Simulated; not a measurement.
# TePt: one candidate structure, part 2 of 2

Where does TePt go from the start given, AuCd (B19) type (Pmma, No. 51)?

DFT PBE, scalar-relativistic, plane waves, PAW. The steps go on from the part before.

## Step 4: Relaxing cell and atoms

Input file input.yaml:

```yaml
crystal:
  lattice:
    - [3.4407139027, 0.0, 0.0]
    - [0.0, 3.4407139027, 0.0]
    - [0.0, 0.0, 3.4407139027]
  atoms:
    - { symbol: Te, position: [0.5, 0.5, 0.5] }
    - { symbol: Pt, position: [0.0, 0.0, 0.0] }
basis:
  ecutwfc: 420
kpoints:
  mp_grid: { grid: [16, 16, 16] }
hamiltonian:
  xc: pbe
scf:
  occupations: { method: gaussian, width: 0.1 }
output:
  forces: true
  stress: true
  eigenvalues: true
relax:
  adjacent_minimum: "off"
  f_tol: 0.01
  max_steps: 80
  cell: { stress_tol: 0.05 }
```

Launch:

```
> dft run input.yaml --threads 1 --pin off --max-ram 2560MiB --backend cpu --events-out ev --progress --plain --runs-dir out
```

Output, shortened:

```text
Warning: RAYON_NUM_THREADS=1 ignored (pool sized by the plan → 1); use --threads N
[...]
Pseudopotentials: kind: paw
Pseudopotential: Te, paw, valence charge 16, recommended cutoff 420 eV (normal), Te.paw
Pseudopotential: Pt, paw, valence charge 18, recommended cutoff 420 eV (normal), Pt.paw
Functional definition: PBE
[...]
Crystal: 2 atoms, lattice volume = 40.733 Å³
Basis set: ecut = 420 eV, 799 PW (Γ), exchange–correlation on 48×48×48 points (8 copies of the dense FFT grid, shifted against one another)
Bands: 21, of which v1, the nominal top of the filled ones, is band 17 counted from 1 (16 counted from 0)
Symmetry: 48 space group operations
Space group: Pm-3m (ITA 221), of the structure as read, at distance tolerance 3.4e-5 Å
k-points: 165 of 4096
[...]
SCF iter   1: F=—  HF=-19502.634218 eV  |F-HF|=—  |Δ(HF+E_count)|=         —  Δρ=2.71e-3  dr2=4.23e-3  ethr=1.77e-3  ⟨swp⟩=5.2  Hψ=15191  notcnv=0
[...]
--- Forces (eV/Å), atoms counted from 1 ---
  atom   1  Te    -0.00000000     0.00000000     0.00000000
  atom   2  Pt     0.00000000    -0.00000000    -0.00000000
[...]
--- Stress (GPa, compression-positive) ---
       -0.001139       0.000000       0.000000
        0.000000      -0.001139       0.000000
        0.000000       0.000000      -0.001139
  P = ⅓ Tr σ = -0.0011 GPa (-0.011 kbar)
--- Band table (eV; the first three rows and the last of 165) ---
[... band rows left out ...]
[...]
--- Relaxed structure (3 steps of the walk, 2 accepted, 1 SCFs on fresh bases) ---
  F+E_penalty+E_count = -19502.63370746 eV   max|allowed force component| = 1.676e-30 eV/Å   (the final SCF, on the basis selected at the relaxed cell)
  cell:  # Å, volume = 40.7857 Å³
    - [3.4421979018336692, -6.419766481290786e-35, 6.419766481290786e-35]
    - [-6.419766481290786e-35, 3.4421979018336692, 0.0]
    - [6.419766481290786e-35, 0.0, 3.4421979018336692]
  atoms:
    - { symbol: Te, position: [0.5, 0.5, 0.5] }
    - { symbol: Pt, position: [-4.507542076929039e-48, 2.1211962714960187e-48, 2.6514953393700233e-49] }
```

Run time: 46 s. Hardware: 1 thread of Arm Neoverse N1, shared host; peak memory 0.41 GiB.

Step by step:

| step | energy from step 1 (eV/cell) | largest force component (eV/Å) | pressure (GPa) | volume (Å³) |
| --- | --- | --- | --- | --- |
| 1 | 0.0000 | 0.0000 | 0.16 | 40.73 |
| 2 | 0.0001 | 0.0000 | -0.29 | 40.88 |
| 3 | 0.0000 | 0.0000 | 0.00 | 40.79 |
| 4 | 0.0000 | 0.0000 | 0.00 | 40.79 |

Step 1 is the start. Step 4 repeats the geometry before it on a plane-wave basis chosen anew for that cell, so its energy need not be comparable with the rows above. Step 2 was tried and not accepted.

|  | before | after | change |
| --- | --- | --- | --- |
| a (Å) | 3.441 | 3.442 | 0.0 % |
| b (Å) | 3.441 | 3.442 | 0.0 % |
| c (Å) | 3.441 | 3.442 | 0.0 % |
| volume (Å³/atom) | 20.37 | 20.39 | +0.1 % |
| shortest distance (Å) | 2.980 | 2.981 | 0.0 % |
| space group (0.01 Å) | Pm-3m | Pm-3m | same |

The run keeps the 48 symmetry operations of the start, so it could not have lowered the symmetry.

## Step 5: Changing settings: ecutwfc 33.1 Ry, occupations.method fermi_dirac, occupations.width 0.05

Input file input.yaml:

```yaml
crystal:
  lattice:
    - [3.4421979018, 0.0, 0.0]
    - [0.0, 3.4421979018, 0.0]
    - [0.0, 0.0, 3.4421979018]
  atoms:
    - { symbol: Te, position: [0.5, 0.5, 0.5] }
    - { symbol: Pt, position: [0.0, 0.0, 0.0] }
basis:
  ecutwfc: "33.1 Ry"
kpoints:
  mp_grid: { grid: [16, 16, 16] }
hamiltonian:
  xc: pbe
scf:
  occupations: { method: fermi_dirac, width: 0.05 }
output:
  forces: true
  eigenvalues: true
  stress: true
```

Launch:

```
> dft run input.yaml --threads 1 --pin off --max-ram 2560MiB --backend cpu --events-out ev --progress --plain --runs-dir out
```

Output, shortened:

```text
Warning: RAYON_NUM_THREADS=1 ignored (pool sized by the plan → 1); use --threads N
[...]
[... 4 set-up lines as earlier in the session ...]
[...]
Crystal: 2 atoms, lattice volume = 40.786 Å³
Basis set: ecut = 450.3484423711014 eV, 895 PW (Γ), exchange–correlation on 48×48×48 points (8 copies of the dense FFT grid, shifted against one another)
Bands: 21, of which v1, the nominal top of the filled ones, is band 17 counted from 1 (16 counted from 0)
[... 2 set-up lines as earlier in the session ...]
k-points: 165 of 4096
[...]
SCF iter   1: F=—  HF=-19502.637006 eV  |F-HF|=—  |Δ(HF+E_count)|=         —  Δρ=2.77e-3  dr2=4.27e-3  ethr=1.77e-3  ⟨swp⟩=5.6  Hψ=15594  notcnv=0
[...]
SCF iter   6: F=-19502.636441 eV  HF=-19502.636441 eV  |F-HF|=5.65e-9  |Δ(HF+E_count)|=   1.58e-9  Δρ=3.51e-6  dr2=7.59e-9  ethr=1.72e-10  ⟨swp⟩=3.8  Hψ=16076  notcnv=0
[...]
SCF converged after 6 iterations
Free energy (F): -19502.636441 eV
[...]
E sigma→0 (E₀):  -19502.632846 eV
Entropy (-TS):   -0.007190 eV (-3.595 meV/atom)
Fermi energy:    17.290829 eV
[...]
--- Forces (eV/Å), atoms counted from 1 ---
  atom   1  Te     0.00000000     0.00000000     0.00000000
  atom   2  Pt    -0.00000000    -0.00000000     0.00000000
[...]
--- Stress (GPa, compression-positive) ---
       -0.004318       0.000000       0.000000
        0.000000      -0.004318      -0.000000
        0.000000      -0.000000      -0.004318
  P = ⅓ Tr σ = -0.0043 GPa (-0.043 kbar)
--- Band table (eV; the first three rows and the last of 165) ---
  k-point 0: bands = ["-80.9390", "-35.1953", "-35.1953", "-35.1953", "-20.8422", "-20.8422", "-20.8072", "-20.8072", "-20.8072", "2.7905", "13.0400", "13.0400", "14.8197", "14.8197", "14.8197", "15.9682", "15.9682", "15.9682", "17.7517", "24.2049", "24.2049"]
[...]
```

Run time: 11 s. Hardware: 1 thread of Arm Neoverse N1, shared host; peak memory 0.4 GiB.

```
    run     ending        energy change  pressure (GPa)  gap (eV)  force (eV/Å)  cycles  time
 step 4  converged                    0             0.0      0.00          0.00       -  46 s
variant  converged  -0.7 meV/atom (σ→0)             0.0      0.00          0.00       6  11 s
```

Changing the cutoff and smearing moves the energy by -0.7 meV/atom (σ→0 values). More than one kind of setting changed, and this run alone doesn't tell their shares apart.

## Step 6: Results

What follows sums up all 2 parts. Changes of volume or cell count from the first structure of part 1.

Formation energies count from the elements, computed with the same settings in runs not shown here.

```
                          quantity                                                                      value
                              cell  a = 3.442 Å, b = 3.442 Å, c = 3.442 Å, α = 90.00°, β = 90.00°, γ = 90.00°
                       space group                                                            Pm-3m (No. 221)
                            volume                                                              20.39 Å³/atom
                   gap on the mesh                                                               none (metal)
formation energy from the elements                                                             +0.172 eV/atom
```

**Reading.** The structure ended in another space group than at the start: Pmma to Pm-3m. The formation energy of +0.17 eV/atom is positive, so the elements lie lower than this structure; another structure of the compound can lie lower. Spin-orbit coupling is left out for Pt, Te.
